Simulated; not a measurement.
# C2H5AlO: rigid scan of one bond length from a Python script

How does the energy of C2H5AlO change as one bond is stretched? Aim: a rigid scan of one bond length, for C2H5AlO, run from a script. SMILES: OC=[CH][AlH2].

Program: an electronic-structure code, driven from Python. Level of theory: MP2/6-31G*. These are calculated values, not measurements.

## Step 1: The structure

Bond lengths: O1–C2 1.346 Å, C2–C3 1.329 Å, C3–Al4 1.918 Å, O1–H5 1.035 Å, C2–H6 1.096 Å, C3–H7 1.128 Å, Al4–H8 1.620 Å, Al4–H9 1.609 Å. Angles: O1–C2–C3 121.4°, O1–C2–H6 118.1°, C3–C2–H6 120.5°, C2–O1–H5 127.0°, C2–C3–Al4 128.6°, C2–C3–H7 116.3°, Al4–C3–H7 114.9°, C3–Al4–H8 120.1°, C3–Al4–H9 120.7°, H8–Al4–H9 118.8°.

The script holds or builds the structure itself.

## Step 2: Script

run_scan.py reads:

```python
'''Stretching a bond of C2H5AlO, the rest held rigid.'''

import warnings

import dft as az
import matplotlib.pyplot as plt
import numpy as np

BASIS = '6-31G*'
LEVEL = 'mp2'

GEOMETRY = '''
O    -0.08620    1.66500   -0.82820
C     0.54590    1.23200    0.27880
C     0.45820   -0.03360    0.67610
Al   -0.46840   -1.48810   -0.16240
H    -0.72090    1.11860   -1.43710
H     1.15660    1.94920    0.83940
H     1.07930   -0.32050    1.57340
H    -1.38480   -1.22080   -1.47160
H    -0.49110   -2.94790    0.51450
'''

warnings.simplefilter('ignore', az.DeckWarning)

geometry = az.Crystal.molecule()
for line in GEOMETRY.strip().splitlines():
    symbol, *xyz = line.split()
    geometry = geometry.atom(symbol, [float(v) for v in xyz])

symbols = [site.symbol for site in geometry.cartesian_sites]
start = np.array([site.position_ang for site in geometry.cartesian_sites])
axis = (start[4] - start[0]) / np.linalg.norm(start[4] - start[0])
moving = [4]
lengths, energies = [0.911, 0.953, 0.994, 1.035, 1.077, 1.118, 1.16, 1.222], []
for length in lengths:
    xyz = start.copy()
    xyz[moving] += (length - np.linalg.norm(start[4] - start[0])) * axis
    point = az.Crystal.molecule()
    for symbol, place in zip(symbols, xyz):
        point = point.atom(symbol, place.tolist())
    base = point.calculation()
    base = base.basis(gaussian=BASIS)
    base = base.correlation(LEVEL, electrons='valence')
    summary = base.run(threads=1).report
    energies.append(summary['free_energy_ev'])
    print(f'r = {length:6.3f} A  E = {energies[-1]:.5f} eV  <S^2> = {abs(summary["mean_field"]["state"]["spin_squared"]):.3f}')

# quartic fit about the minimum
fit = np.polynomial.Polynomial.fit(lengths, np.array(energies) - min(energies), 4).convert()
roots = [r.real for r in fit.deriv().roots() if abs(r.imag) < 1e-9 and fit.deriv(2)(r.real) > 0]
r_e = min(roots, key=lambda r: abs(r - lengths[int(np.argmin(energies))]))
print(f'minimum of the fit at {r_e:.4f} A, force constant {fit.deriv(2)(r_e):.2f} eV/A^2')
plt.figure(figsize=(4.5, 3))
plt.plot(lengths, np.array(energies) - min(energies), 'o-')
plt.xlabel('bond length (A)')
plt.ylabel('E - E(min) (eV)')
plt.tight_layout()
plt.savefig('scan.png', dpi=100)
```

## Step 3: Running it

Command:

```console
> python run_scan.py
```

Output:

```text
r =  0.911 A  E = -10771.14540 eV  <S^2> = 0.000
r =  0.953 A  E = -10771.23453 eV  <S^2> = 0.000
r =  0.994 A  E = -10771.22438 eV  <S^2> = 0.000
r =  1.035 A  E = -10771.14276 eV  <S^2> = 0.000
r =  1.077 A  E = -10771.00464 eV  <S^2> = 0.000
r =  1.118 A  E = -10770.83147 eV  <S^2> = 0.000
r =  1.160 A  E = -10770.62675 eV  <S^2> = 0.000
r =  1.222 A  E = -10770.29337 eV  <S^2> = 0.000
minimum of the fit at 0.9684 A, force constant 50.86 eV/A^2
```

It took 9.1 s on 1 thread of Arm Neoverse V1, shared host; peak memory 0.22 GiB.

## Step 4: The engine's runs

One row for each of the 8 runs:

```
run  distance (Å)  energy from run 2 (eV)  iterations in all  CPU time (s)
  1          0.91                  0.0891                 14          0.87
  2          0.95                  0.0000                 14           0.9
  3          0.99                  0.0101                 14           0.9
  4          1.03                  0.0918                 14          0.86
  5          1.08                  0.2299                 14          0.87
  6          1.12                  0.4031                 11          0.86
  7          1.16                  0.6078                 11          0.84
  8          1.22                  0.9412                 12          0.84
```

## Step 5: Summary of results

```
                        quantity     value
bond length at the fit's minimum  0.9684 Å
                   runs compared         8
                 range of energy  0.941 eV
      lowest point, distance (Å)      0.95
```

**Reading.** The lowest point, at 0.95, lies inside the range. The ends stand 0.0891 and 0.941 eV above it. The distance scanned is the script's pair 0, 4. Notes:
- The rest of the molecule is held rigid at a force-field or estimated start geometry, and the basis set is modest; single-reference methods fail as a bond breaks.
- The orbitals are restricted, so S² is zero by construction.
- S² is that of the Hartree-Fock reference.
